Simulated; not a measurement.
# MnHg2Ir: from a guess to a relaxed structure, part 3 of 4

Aim: relax a trial structure of MnHg2Ir and see where it ends.

DFT PBE, scalar-relativistic, plane waves, PAW. Earlier steps stand in the parts before.

## (4) Relaxation on the finer mesh

The end of the coarse run is made exact in the group found at a tolerance of 0.06 Å and reduced to its primitive cell.

input.yaml

```yaml
crystal:
  lattice:
    - [2.8494687116, 0.0, 0.0]
    - [-1.4247343558, 2.4677122916, 0.0]
    - [0.0, 0.0, 11.0936404307]
  atoms:
    - { symbol: Mn, position: [0.0, 0.0, 0.5], spin: 4.14 }
    - { symbol: Hg, position: [0.0, 0.0, 0.2531480503] }
    - { symbol: Hg, position: [0.0, 0.0, 0.7468519497] }
    - { symbol: Ir, position: [0.0, 0.0, 0.0] }
basis:
  ecutwfc: 420
kpoints:
  mp_grid: { grid: [18, 18, 4] }
hamiltonian:
  xc: pbe
scf:
  occupations: { method: gaussian, width: 0.1 }
output:
  forces: true
  stress: true
  eigenvalues: true
  populations: true
  write_density: true
  write_potential: true
  elf: true
  volumetric_format: npy
magnetization:
  spin_polarized: true
relax:
  adjacent_minimum: "off"
  f_tol: 0.01
  max_steps: 80
  cell: { stress_tol: 0.05 }
```

On the command line:

```sh
$ dft run input.yaml --threads 1 --pin off --max-ram 2560MiB --backend cpu --events-out ev --progress --plain --runs-dir out
```

Output:

```text
Warning: RAYON_NUM_THREADS=1 ignored (pool sized by the plan → 1); use --threads N
Engine: dft, x86_64-unknown-linux-gnu
Pseudopotentials: kind: paw
Pseudopotential: Mn, paw, valence charge 15, recommended cutoff 420 eV (normal), Mn.paw
Pseudopotential: Hg, paw, valence charge 20, recommended cutoff 420 eV (normal), Hg.paw
Pseudopotential: Ir, paw, valence charge 17, recommended cutoff 420 eV (normal), Ir.paw
Functional definition: PBE
  parameter kappa = 0.804
  parameter beta = 0.06672455060314922
  exchange = pbe_x(kappa = kappa, mu = beta*pi^2/3)
  correlation = pbe_c(beta = beta)
Crystal: 4 atoms, lattice volume = 78.007 Å³
Basis set: ecut = 420 eV, 1525 PW (Γ), exchange–correlation on 40×40×150 points (8 copies of the dense FFT grid, shifted against one another)
Bands: 46, of which v1, the nominal top of the filled ones, is band 36 counted from 1 (35 counted from 0)
Symmetry: 24 space group operations
Space group: P6/mmm (ITA 191), of the structure as read, at distance tolerance 4.3e-5 Å
Magnetic group: BNS 191.233 (UNI 1463), of the structure as read, at distance tolerance 4.3e-5 Å
k-points: 111 of 1296
Non-local potential: Mn, projectors of the file, l = 0: 3, l = 1: 2, l = 2: 3, l = 3: 1
Non-local potential: Hg, projectors of the file, l = 0: 3, l = 1: 2, l = 2: 2, l = 3: 1
Non-local potential: Ir, projectors of the file, l = 0: 3, l = 1: 2, l = 2: 2, l = 3: 1
PAW form: soft (Blöchl's): semilocal exchange-correlation on the pseudo side does not see the compensation charge
PAW one-centre angular grid: Mn, 590 points (default); XC on 64 Gauss nodes
PAW one-centre angular grid: Hg, 590 points (default); XC on 64 Gauss nodes
PAW one-centre angular grid: Ir, 590 points (default); XC on 64 Gauss nodes
Initial density: superposition of atomic densities (chi_scale 0.1, normalization cell, long waves 50 % of neutral atoms (reshape's long-wave potential 1.50 eV rms, cloud 2.80 Å wide))
Starting moments: Σ|m| = 4.14 μB on 1 of 4 sites
Initial wavefunctions: pseudopotential atomic-orbital guess
Functional: x = pbe(κ = 0.804, μ = 0.2195149727645171), c = pbe(β = 0.06672455060314922)
SCF iter   1: F=—  HF=-43462.055683 eV  |F-HF|=—  |Δ(HF+E_count)|=         —  Δρ=8.81e-2 (↑5.58e-2 ↓8.81e-2)  dr2=8.62e1  dr2_m=3.07e-1  M=3.155 μB ∫|m|=3.391 μB  β_m=0.30  ethr=3.10e-3  ⟨swp⟩=6.5  Hψ=34643  notcnv=0  defer=42
Mixer restart at iter 1: flushing history
preconditioner: auto → Kerker (q_TF=auto, 2.692 Å⁻¹)  [metal: Δε(μ)=0.005 eV  Ē_g=8.604 eV  σ=0.100 eV  W_gap=0.03  n_scr=26 (ndim 8)  ℏωp=26.6 eV  f_vac=0.000  D(μ)=4.93/eV (n_scr^D=52)]
spin=Collinear: Kerker preconditioning applied to the charge; magnetization (m = ρ↑ − ρ↓) channel mixes plain (no charge-response kernel on spin).
SCF iter   2: F=—  HF=-43461.485080 eV  |F-HF|=—  |Δ(HF+E_count)|=   5.71e-1  Δρ=5.06e-2 (↑2.90e-2 ↓5.06e-2)  dr2=3.96e1  dr2_m=2.07e-1  M=3.231 μB ∫|m|=3.454 μB  β_m=0.47  ethr=3.10e-3  ⟨swp⟩=2.8  Hψ=19766  notcnv=0  defer=659
SCF iter   3: F=—  HF=-43458.954916 eV  |F-HF|=—  |Δ(HF+E_count)|=    2.53e0  Δρ=2.30e-2 (↑1.55e-2 ↓2.30e-2)  dr2=1.33e1  dr2_m=2.63e-2  M=3.271 μB ∫|m|=3.460 μB  β_m=0.51  ethr=3.10e-3  ⟨swp⟩=2.8  Hψ=18173  notcnv=0  defer=664
SCF iter   4: F=—  HF=-43457.306991 eV  |F-HF|=—  |Δ(HF+E_count)|=    1.65e0  Δρ=2.20e-2 (↑1.35e-2 ↓2.20e-2)  dr2=1.05e0  dr2_m=4.97e-2  M=3.590 μB ∫|m|=3.687 μB  β_m=0.72  ethr=3.10e-3  ⟨swp⟩=2.7  Hψ=14028  notcnv=0  defer=632
SCF iter   5: F=—  HF=-43457.950436 eV  |F-HF|=—  |Δ(HF+E_count)|=   6.43e-1  Δρ=1.50e-2 (↑6.42e-3 ↓1.50e-2)  dr2=3.04e-1  dr2_m=2.37e-2  M=3.796 μB ∫|m|=3.884 μB  β_m=0.86  ethr=1.46e-3  ⟨swp⟩=2.0  Hψ=13586  notcnv=0  defer=632
SCF iter   6: F=—  HF=-43458.093135 eV  |F-HF|=—  |Δ(HF+E_count)|=   1.43e-1  Δρ=1.28e-2 (↑1.28e-2 ↓3.68e-3)  dr2=1.57e-1  dr2_m=3.35e-2  M=4.006 μB ∫|m|=4.095 μB  β_m=0.78  ethr=4.22e-4  ⟨swp⟩=2.5  Hψ=19844  notcnv=0  defer=642
SCF iter   7: F=—  HF=-43458.078011 eV  |F-HF|=—  |Δ(HF+E_count)|=         —  Δρ=5.55e-3 (↑5.55e-3 ↓1.93e-3)  dr2=5.56e-2  dr2_m=4.50e-3  M=4.081 μB ∫|m|=4.170 μB  β_m=0.78  ethr=2.18e-4  ⟨swp⟩=2.1  Hψ=14544  notcnv=0  defer=627
SCF iter   8: F=—  HF=-43458.080369 eV  |F-HF|=—  |Δ(HF+E_count)|=   2.36e-3  Δρ=1.64e-3 (↑1.64e-3 ↓1.50e-3)  dr2=1.34e-2  dr2_m=4.03e-4  M=4.104 μB ∫|m|=4.192 μB  β_m=0.89  ethr=7.72e-5  ⟨swp⟩=2.0  Hψ=11974  notcnv=0  defer=627
SCF iter   9: F=—  HF=-43458.080586 eV  |F-HF|=—  |Δ(HF+E_count)|=   2.17e-4  Δρ=6.61e-4 (↑6.01e-4 ↓6.61e-4)  dr2=7.15e-4  dr2_m=2.37e-4  M=4.133 μB ∫|m|=4.220 μB  β_m=0.94  ethr=1.86e-5  ⟨swp⟩=2.0  Hψ=11709  notcnv=0  defer=617
SCF iter  10: F=—  HF=-43458.080972 eV  |F-HF|=—  |Δ(HF+E_count)|=   3.86e-4  Δρ=7.25e-4 (↑4.77e-4 ↓7.25e-4)  dr2=6.56e-4  dr2_m=2.51e-4  M=4.163 μB ∫|m|=4.250 μB  β_m=0.97  ethr=9.93e-7  ⟨swp⟩=2.2  Hψ=14683  notcnv=0  defer=614
SCF iter  11: F=—  HF=-43458.081176 eV  |F-HF|=—  |Δ(HF+E_count)|=   2.03e-4  Δρ=5.70e-4 (↑2.32e-4 ↓5.70e-4)  dr2=1.18e-3  dr2_m=6.57e-5  M=4.189 μB ∫|m|=4.276 μB  β_m=0.99  ethr=9.11e-7  ⟨swp⟩=2.0  Hψ=12991  notcnv=0  defer=614
SCF iter  12: F=—  HF=-43458.081340 eV  |F-HF|=—  |Δ(HF+E_count)|=   1.64e-4  Δρ=1.30e-4 (↑1.30e-4 ↓1.27e-4)  dr2=1.74e-5  dr2_m=8.33e-6  M=4.234 μB ∫|m|=4.321 μB  β_m=0.99  ethr=9.11e-7  ⟨swp⟩=2.0  Hψ=15677  notcnv=0  defer=614
SCF iter  13: F=—  HF=-43458.081377 eV  |F-HF|=—  |Δ(HF+E_count)|=         —  Δρ=6.60e-5 (↑5.05e-5 ↓6.60e-5)  dr2=8.01e-6  dr2_m=1.77e-6  M=4.254 μB ∫|m|=4.341 μB  β_m=0.99  ethr=2.42e-8  ⟨swp⟩=2.1  Hψ=17935  notcnv=0  defer=614
SCF iter  14: F=—  HF=-43458.081377 eV  |F-HF|=—  |Δ(HF+E_count)|=   4.03e-7  Δρ=5.32e-5 (↑5.32e-5 ↓5.28e-5)  dr2=4.14e-6  dr2_m=1.49e-6  M=4.261 μB ∫|m|=4.348 μB  β_m=0.97  ethr=1.11e-8  ⟨swp⟩=2.0  Hψ=17793  notcnv=0  defer=614
SCF iter  15: F=—  HF=-43458.081377 eV  |F-HF|=—  |Δ(HF+E_count)|=   3.49e-7  Δρ=4.90e-5 (↑4.90e-5 ↓4.76e-5)  dr2=3.44e-7  dr2_m=1.61e-6  M=4.254 μB ∫|m|=4.341 μB  β_m=0.98  ethr=5.75e-9  ⟨swp⟩=2.0  Hψ=17828  notcnv=0  defer=614
SCF iter  16: F=—  HF=-43458.081377 eV  |F-HF|=—  |Δ(HF+E_count)|=   3.18e-7  Δρ=1.10e-5 (↑1.10e-5 ↓8.73e-6)  dr2=8.99e-8  dr2_m=4.93e-8  M=4.257 μB ∫|m|=4.344 μB  β_m=0.94  ethr=4.78e-10  ⟨swp⟩=2.3  Hψ=18001  notcnv=0  defer=614
SCF iter  17: F=—  HF=-43458.081377 eV  |F-HF|=—  |Δ(HF+E_count)|=   1.06e-8  Δρ=1.12e-5 (↑1.12e-5 ↓8.26e-6)  dr2=4.71e-8  dr2_m=6.62e-8  M=4.257 μB ∫|m|=4.344 μB  β_m=0.88  ethr=1.25e-10  ⟨swp⟩=2.0  Hψ=15506  notcnv=0  defer=614
SCF iter  18: F=—  HF=-43458.081377 eV  |F-HF|=—  |Δ(HF+E_count)|=   1.04e-8  Δρ=4.13e-6 (↑4.13e-6 ↓2.38e-6)  dr2=3.63e-8  dr2_m=6.62e-9  M=4.258 μB ∫|m|=4.345 μB  β_m=0.94  ethr=6.54e-11  ⟨swp⟩=2.0  Hψ=17752  notcnv=0  defer=614
SCF iter  19: F=-43458.081377 eV  HF=-43458.081377 eV  |F-HF|=4.72e-8  |Δ(HF+E_count)|=   1.27e-9  Δρ=2.05e-6 (↑2.05e-6 ↓1.54e-6)  dr2=4.84e-8  dr2_m=4.80e-10  M=4.258 μB ∫|m|=4.345 μB  ethr=5.04e-11  ⟨swp⟩=12.5  Hψ=62228  notcnv=0
SCF 1 converged in 19 iterations: F = -43458.081377 eV  dr2 = 4.84e-8
relax step   1: F+E_penalty+E_count = -43458.08137716 eV  Δ(F+E_penalty+E_count) = +0.000e0 eV  max|allowed force component| = 1.351e-1 eV/Å  Δτ_max = 0.0000 Å  P = +0.206 GPa  Ω = 78.007 Å³  (19 SCF iters, dr2 threshold 1.00e-7 eV, accepted)
[... 21 lines left out ...]
relax step   2: F+E_penalty+E_count = -43458.07827468 eV  Δ(F+E_penalty+E_count) = +3.102e-3 eV  max|allowed force component| = 2.023e-1 eV/Å  Δτ_max = 0.0458 Å  P = +0.420 GPa  Ω = 78.200 Å³  energy of the carried Pulay correction = -7.165e-5 eV  (12 SCF iters, dr2 threshold 4.00e-7 eV, rejected (line search))
[... 23 lines left out ...]
relax step   3: F+E_penalty+E_count = -43458.08430448 eV  Δ(F+E_penalty+E_count) = -2.927e-3 eV  max|allowed force component| = 1.272e-2 eV/Å  Δτ_max = 0.0189 Å  P = -0.221 GPa  Ω = 78.470 Å³  energy of the carried Pulay correction = -1.715e-4 eV  (17 SCF iters, accepted)
[... 14 lines left out ...]
relax step   4: F+E_penalty+E_count = -43458.08451450 eV  Δ(F+E_penalty+E_count) = -2.100e-4 eV  max|allowed force component| = 1.645e-3 eV/Å  Δτ_max = 0.0017 Å  P = +0.008 GPa  Ω = 78.302 Å³  energy of the carried Pulay correction = -1.094e-4 eV  (10 SCF iters, dr2 threshold 1.77e-7 eV, accepted)
[... 19 lines left out ...]
relax step   5: F+E_penalty+E_count = -43458.08462508 eV  Δ(F+E_penalty+E_count) = -1.106e-4 eV  max|allowed force component| = 1.630e-3 eV/Å  Δτ_max = 0.0000 Å  P = +0.007 GPa  Ω = 78.302 Å³  stress off target by 2.09e-2 GPa  SCF on the basis re-selected at this cell (its energy is not comparable with the rows above)  (15 SCF iters)
basis re-selected at this cell: Δ(F+E_penalty+E_count) = -1.106e-4 eV, ΔP = -0.001 GPa vs the last step (what re-selecting the basis moved, of the pressure what is left beyond the Pulay correction that the steps carried, after the strain that the cell walked since its last selection, with what the two solves' SCF thresholds leave and, on support functions, any second-order correction that the steps lacked; it is no measure of the basis error at this ecutwfc). This SCF's stress stands 2.09e-2 GPa from its target on what of the cell is left free (relax.cell.stress_tol is 5.00e-2 GPa) and its largest allowed force component is 1.63e-3 eV/Å (relax.f_tol is 1.00e-2 eV/Å): within both
SCF converged after 15 iterations
Magnetization: 4.2742 μB (38.1371 up, 33.8629 down)
Absolute magnetization: 4.3668 μB (∫|ρ↑−ρ↓|, with the PAW one-centre terms)
Spin contamination: 0.1448 ħ² per cell (⟨S²⟩ above its minimum at these occupations)
Per-site moments (μB) at R_I (Å): [(3.7323359042075133, 1.1378172842048224), (0.011171598075329104, 1.1378172842048226), (0.011171598075327622, 1.1378172842048224), (0.29286648033435947, 1.14961372002887)]
Free energy (F): -43458.084625 eV
Harris-Foulkes:  -43458.084625 eV  (|F-HF|=7.28e-12)
Internal energy: -43458.068752 eV  (E = F + TS)
E sigma→0 (E₀):  -43458.076689 eV
Entropy (-TS):   -0.015873 eV (-3.968 meV/atom)
Fermi energy:    16.234043 eV
--- Per-component energies (eV) ---
  E_band       = -1179.628615
  E_kinetic    = 2129.569951
  E_local      = -8409.936172  (includes V_loc(G=0)·N_el)
  E_nonlocal   = 466.604431
  E_hartree    = 3510.068980
  E_xc         = -819.438418
  E_vxc        = -966.154732  (∫ρ·V_xc dr)
  E_paw        = -30416.425278  (= ΣΔE_a)
  E_vpaw       = -1419.852008  (= ΣTr[D̂ρ^β])
  E_aug_tail   = 0.001932  (compensation charges beyond the density's cutoff)
  E_ewald      = -9918.514179
  E_smearing   = -0.015873  (= −TS)
  E_closure    = 0.000000  (closes the sum)
  Σ components = -43458.084625   (vs F -43458.084625, Δ=0.00e0)
--- Forces (eV/Å), atoms counted from 1 ---
  atom   1  Mn     0.00000000     0.00000000     0.00000000
  atom   2  Hg     0.00000000     0.00000000     0.00163017
  atom   3  Hg     0.00000000     0.00000000    -0.00163017
  atom   4  Ir     0.00000000     0.00000000     0.00000000
  max |Σ_I F_I| component: 2.89e-19 eV/Å
--- Stress (GPa, compression-positive) ---
        0.020933       0.000000       0.000000
        0.000000       0.020933       0.000000
        0.000000       0.000000      -0.020332
  P = ⅓ Tr σ = 0.0072 GPa (0.072 kbar)
--- Band table (eV; the first three rows and the last of 222) ---
  k-point 0 ↑: bands = ["-99.1889", "-99.1889", "-75.3632", "-64.7238", "-47.6168", "-47.6165", "-47.5836", "-47.5836", "-47.5836", "-47.5836", "-33.5832", "-33.3535", "-33.3535", "-32.1327", "-32.1214", "-32.1214", "6.1746", "6.2934", "7.7337", "8.4300", "8.4300", "8.4312", "8.4312", "8.7514", "9.6097", "9.7520", "9.7520", "9.7795", "9.7795", "11.2751", "12.9034", "13.9980", "13.9980", "14.0141", "14.2794", "14.2794", "14.5618", "14.5618", "16.3274", "16.3274", "16.8968", "21.8177", "22.2609", "27.9156", "30.3267", "30.7309"]
[... 3 lines left out ...]
--- Relaxed structure (4 steps of the walk, 3 accepted, 1 SCFs on fresh bases) ---
  F+E_penalty+E_count = -43458.08462508 eV   max|allowed force component| = 1.630e-3 eV/Å   (the final SCF, on the basis selected at the relaxed cell)
  cell:  # Å, volume = 78.3022 Å³
    - [2.855253557582893, 0.0, 0.0]
    - [-1.4276267787914465, 2.4727221151126804, 0.0]
    - [0.0, 0.0, 11.09057456598154]
  atoms:
    - { symbol: Mn, position: [-8.291530086432926e-38, 6.09727792901225e-37, 0.5] }
    - { symbol: Hg, position: [2.7638433621443067e-38, -2.0324259763374164e-37, 0.2512892668458867] }
    - { symbol: Hg, position: [2.7638433621443067e-38, -2.0324259763374164e-37, 0.7487107331541133] }
    - { symbol: Ir, position: [2.7638433621443067e-38, -2.0324259763374164e-37, 0.0] }
--- Löwdin populations: 4 sites ---
  site symbol       q [e]    m [muB]
     0     Mn     14.8452     3.9492
     1     Hg     19.4112     0.0183
     2     Hg     19.4112     0.0183
     3     Ir     17.1812     0.2910
  spilling = 0.015991 (of n_electrons = 72.000000)
```

Run time: 2.7 min. Hardware: 1 thread of INTEL XEON PLATINUM 8581C at 2.30GHz (Emerald Rapids), shared host; peak memory 0.82 GiB.

The steps of the relaxation:

| step | E - E(step 1) (eV/cell) | largest force component (eV/Å) | pressure (GPa) | volume (Å³) |
| --- | --- | --- | --- | --- |
| 1 | 0.0000 | 0.1351 | 0.21 | 78.01 |
| 2 | 0.0031 | 0.2023 | 0.42 | 78.20 |
| 3 | -0.0029 | 0.0127 | -0.22 | 78.47 |
| 4 | -0.0031 | 0.0016 | 0.01 | 78.30 |
| 5 | -0.0032 | 0.0016 | 0.01 | 78.30 |

Step 1 is the start. Step 5 repeats the geometry before it on a plane-wave basis chosen anew for that cell, so its energy need not be comparable with the rows above. Step 2 was tried and not accepted.

|  | before | after | change |
| --- | --- | --- | --- |
| a (Å) | 2.849 | 2.855 | +0.2 % |
| b (Å) | 2.849 | 2.855 | +0.2 % |
| c (Å) | 11.094 | 11.091 | 0.0 % |
| volume (Å³/atom) | 19.50 | 19.58 | +0.4 % |
| shortest distance (Å) | 2.738 | 2.758 | +0.7 % |
| space group (0.01 Å) | P6/mmm | P6/mmm | same |

Forces and stress were held to the start's 24 operations: a distortion of lower symmetry was not tested.

Site by site:

| atom | moment in the atom's sphere (μB) | Löwdin electrons |
| --- | --- | --- |
| Mn1 | 3.73 | 14.85 |
| Hg2 | 0.01 | 19.41 |
| Hg3 | 0.01 | 19.41 |
| Ir4 | 0.29 | 17.18 |

The Löwdin counts miss 1.15 of the 72 electrons, which the atomic orbitals do not span, so they are no charges.

Density in a lattice plane of the grid's cell (edges 2.86 and 11.09 Å, at 0.000 of the third edge), which holds Mn and Hg and Ir.

Values in e/Å³, 12 rows by 6 columns:
```
 1.24  0.74  0.26  0.16  0.26  0.74
 1.27  0.70  0.22  0.12  0.22  0.70
17.44  8.76  1.02  0.31  1.02  8.76
 1.49  0.81  0.24  0.14  0.24  0.81
 0.63  0.33  0.14  0.10  0.14  0.33
28.59  8.68  0.46  0.21  0.46  8.68
 0.63  0.33  0.14  0.10  0.14  0.33
 1.49  0.81  0.24  0.14  0.24  0.81
17.44  8.76  1.02  0.31  1.02  8.76
 1.27  0.70  0.22  0.12  0.22  0.70
 1.24  0.74  0.26  0.16  0.26  0.74
 8.94  6.58  0.93  0.36  0.93  6.58
```
Columns run along the first of these edges and rows up along the second, over one cell in 6 and 12 even steps from the bottom left corner. Atoms in the plane (fractional): Mn at (1.00, 0.50), Hg at (0.00, 0.25), Hg at (0.00, 0.75), Ir at (0.00, 0.00).

ELF in the same plane.

Ten even steps from ' ' (0.12) to '@' (0.90):
```
**++::::::++
::::..  ..::
::..      ..
====::  ::==
%%++--..--++
====::..::==
::::..  ..::
..          
**--  ..  --
@@##  ::  ##
**--  ..  --
..          
::::..  ..::
====::..::==
%%++--..--++
====::  ::==
::..      ..
::::..  ..::
**++::::::++
::**::::::**
```
Columns run along the first of these edges and rows up along the second, over one cell in 6 and 20 even steps from the bottom left corner. Atoms in the plane (fractional): Mn at (1.00, 0.50), Hg at (0.00, 0.25), Hg at (0.00, 0.75), Ir at (0.00, 0.00).

Both are smooth fields of the valence electrons: close to the nuclei they are not physical.

Spin density (up less down) in a lattice plane of the grid's cell (edges 2.86 and 11.09 Å, at 0.000 of the third edge), which holds Mn and Hg and Ir.

Values in e/Å³, 12 rows by 6 columns:
```
-0.01  0.02  0.01  0.00  0.01  0.02
 0.01  0.01  0.00  0.00  0.00  0.01
 0.01  0.00  0.00  0.00  0.00  0.00
-0.01 -0.01  0.00  0.00  0.00 -0.01
 0.18  0.13  0.04  0.01  0.04  0.13
 7.65  2.07  0.14  0.03  0.14  2.07
 0.18  0.13  0.04  0.01  0.04  0.13
-0.01 -0.01  0.00  0.00  0.00 -0.01
 0.01  0.00  0.00  0.00  0.00  0.00
 0.01  0.01  0.00  0.00  0.00  0.01
-0.01  0.02  0.01  0.00  0.01  0.02
 0.09  0.01  0.00  0.00  0.00  0.01
```
Columns run along the first of these edges and rows up along the second, over one cell in 6 and 12 even steps from the bottom left corner. Atoms in the plane (fractional): Mn at (1.00, 0.50), Hg at (0.00, 0.25), Hg at (0.00, 0.75), Ir at (0.00, 0.00).

The highest ELF values outside the cores: 0.48 between the atoms, 1.6 Å from Mn.

(Part 3 of 4 ends here.)
